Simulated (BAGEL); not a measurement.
# SiH2Br− (SMILES [SiH2-]Br): HF/6-31G(d) (density fitting with qzvpp-jkfit, spherical functions)

What is the vertical ionisation energy of SiH2Br− at HF/6-31G* (density fitting with qzvpp-jkfit, spherical functions)? 

The calculation is run with BAGEL 1.2.2.

6 further runs of the same task are left out: 2 that didn't finish, 4 set aside as unsound or not needed.

### 1 Starting point

SiH2Br−: 4 atoms, total charge -1, spin state singlet. As SMILES, `[SiH2-]Br`. Geometry: relaxed at GFN2-xTB.

Bond lengths: Si1–Br2 2.425 Å, Si1–H3 1.496 Å, Si1–H4 1.496 Å. Angles: Br2–Si1–H3 94.3°, Br2–Si1–H4 94.3°, H3–Si1–H4 98.4°.

### 2 A single-point energy at HF/6-31G(d) (density fitting with qzvpp-jkfit, spherical functions)

File hf.json:

```json
{ "bagel" : [

{
  "title" : "molecule",
  "basis" : "6-31gs.json",
  "df_basis" : "qzvpp-jkfit",
  "angstrom" : "true",
  "geometry" : [
    { "atom" : "Si", "xyz" : [      -0.191960,      -0.343010,      -0.619410 ] },
    { "atom" : "Br", "xyz" : [       1.687710,      -0.271360,       0.911070 ] },
    { "atom" : "H", "xyz" : [      -1.209900,      -0.529990,       0.461390 ] },
    { "atom" : "H", "xyz" : [      -0.285850,       1.144360,      -0.753060 ] }
  ]
},

{
  "title" : "hf",
  "charge" : -1
},

{
  "title" : "print",
  "file" : "orbitals.molden",
  "orbitals" : "true"
}

]}
```

The basis set 6-31G* is read from a file made from the Basis Set Exchange's data (not shown).

Launch:

```sh
BAGEL_NUM_THREADS=1 BAGEL hf.json > hf.out
```

Log:

```text
* using 1 threads per process

  ===============================================================
  ===============================================================

  *** Geometry ***

  { "atom" : "Si", "xyz" : [     -0.362752,     -0.648195,     -1.170515 ] },
  { "atom" : "Br", "xyz" : [      3.189310,     -0.512796,      1.721673 ] },
  { "atom" : "H", "xyz" : [     -2.286380,     -1.001536,      0.871901 ] },
  { "atom" : "H", "xyz" : [     -0.540178,      2.162527,     -1.423077 ] },

  Number of auxiliary basis functions:      430

  Since a DF basis is specified, we compute 2- and 3-index integrals:
    o Being stored without compression. Storage requirement is 0.010 GB

  Number of basis functions:       54
  Number of electrons      :       51

    * METHOD: MOLECULE                             0.09

  *** RHF ***

  === Nuclear Repulsion ===
   129.6442434224

      * DIIS with orbital gradients will be used.

  === RHF iteration (6-31gs.json) ===
      0      -2862.17907179          0.00776355           0.02
      1      -2862.20990356          0.00430037           0.02
      2      -2862.21410089          0.00089601           0.02
      3      -2862.21482480          0.00024883           0.02
      4      -2862.21491771          0.00008449           0.02
      5      -2862.21493141          0.00002260           0.02
      6      -2862.21493217          0.00000612           0.02
      7      -2862.21493223          0.00000090           0.02
      8      -2862.21493223          0.00000021           0.02
      9      -2862.21493223          0.00000008           0.02
     10      -2862.21493223          0.00000002           0.02
     11      -2862.21493223          0.00000001           0.02
    * SCF iteration converged.

    * Permanent dipole moment:
           (   -0.701547,    -0.199142,    -0.808680) a.u.

    * METHOD: HF                                   0.33

    * METHOD: PRINT                                0.00

  ===============================================================
```

Wall time 0.6 s (1 thread of AMD EPYC 9R45 (Zen 5), shared host).

### 3 Doublet neutral SiH2Br, same level

File input.json:

```json
{ "bagel": [

{
  "title": "molecule",
  "basis": "6-31gs.json",
  "df_basis": "qzvpp-jkfit",
  "angstrom": "true",
  "geometry": [
    { "atom": "Si", "xyz": [      -0.191960,      -0.343010,      -0.619410 ] },
    { "atom": "Br", "xyz": [       1.687710,      -0.271360,       0.911070 ] },
    { "atom": "H", "xyz": [      -1.209900,      -0.529990,       0.461390 ] },
    { "atom": "H", "xyz": [      -0.285850,       1.144360,      -0.753060 ] }
  ]
},

{
  "title": "uhf",
  "nopen": 1
},

{
  "title": "print",
  "file": "orbitals.molden",
  "orbitals": "true"
}

]}
```

The basis set 6-31G* is read from a file made from the Basis Set Exchange's data (not shown).

Launch:

```sh
BAGEL_NUM_THREADS=1 BAGEL input.json > input.out
```

Log:

```text
* using 1 threads per process

  ===============================================================
  ===============================================================

  *** Geometry ***

  { "atom" : "Si", "xyz" : [     -0.362752,     -0.648195,     -1.170515 ] },
  { "atom" : "Br", "xyz" : [      3.189310,     -0.512796,      1.721673 ] },
  { "atom" : "H", "xyz" : [     -2.286380,     -1.001536,      0.871901 ] },
  { "atom" : "H", "xyz" : [     -0.540178,      2.162527,     -1.423077 ] },

  Number of auxiliary basis functions:      430

  Since a DF basis is specified, we compute 2- and 3-index integrals:
    o Being stored without compression. Storage requirement is 0.010 GB

  Number of basis functions:       54
  Number of electrons      :       51

    * METHOD: MOLECULE                             0.09

  *** Open-shell HF ***

  === Nuclear Repulsion ===
   129.6442434224

      * DIIS with orbital gradients will be used.

  === UHF iteration (6-31gs.json) ===
      0      -2862.09467917          0.01974670           0.04
      1      -2862.14728600          0.01021901           0.03
      2      -2862.15600620          0.00575053           0.03
      3      -2862.15799105          0.00105973           0.03
      4      -2862.15844054          0.00042149           0.03
      5      -2862.15852775          0.00016498           0.03
      6      -2862.15855188          0.00004819           0.03
      7      -2862.15855525          0.00001775           0.03
      8      -2862.15855602          0.00000808           0.03
      9      -2862.15855628          0.00000408           0.04
     10      -2862.15855633          0.00000242           0.04
     11      -2862.15855636          0.00000090           0.03
     12      -2862.15855636          0.00000033           0.03
     13      -2862.15855636          0.00000016           0.04
     14      -2862.15855636          0.00000009           0.03
     15      -2862.15855636          0.00000005           0.03
     16      -2862.15855636          0.00000002           0.04
     17      -2862.15855636          0.00000001           0.04
     18      -2862.15855636          0.00000001           0.04
    * SCF iteration converged.

    * S^2 (UHF) is 0.7544

    * Permanent dipole moment:
           (    1.028955,     0.226695,     1.096572) a.u.

    * METHOD: UHF                                  0.75

    * METHOD: PRINT                                0.00

  ===============================================================
```

Wall time 1 s (1 thread of AMD EPYC 9R45 (Zen 5), shared host).

### 4 Outcome

Level: HF/6-31G* (density fitting with qzvpp-jkfit, spherical functions).

| quantity | value |
| --- | --- |
| singlet SiH2Br−: total energy | -2862.21493 Eh |
| singlet SiH2Br−: HOMO energy | -2.43 eV |
| singlet SiH2Br−: LUMO energy | 7.79 eV |
| singlet SiH2Br−: HOMO–LUMO gap (to an unbound level, set by the basis) | 10.22 eV |
| doublet neutral SiH2Br: total energy | -2862.15856 Eh |
| doublet neutral SiH2Br: dipole moment | 3.87 D |
| doublet neutral SiH2Br: ⟨S²⟩ | 0.754 |
| vertical detachment energy (to the doublet neutral) | 1.534 eV |

The vertical ionisation energy comes to 1.53 eV (148 kJ/mol). The negative HOMO energy of the first species, 2.43 eV, lies 0.89 eV above that difference.
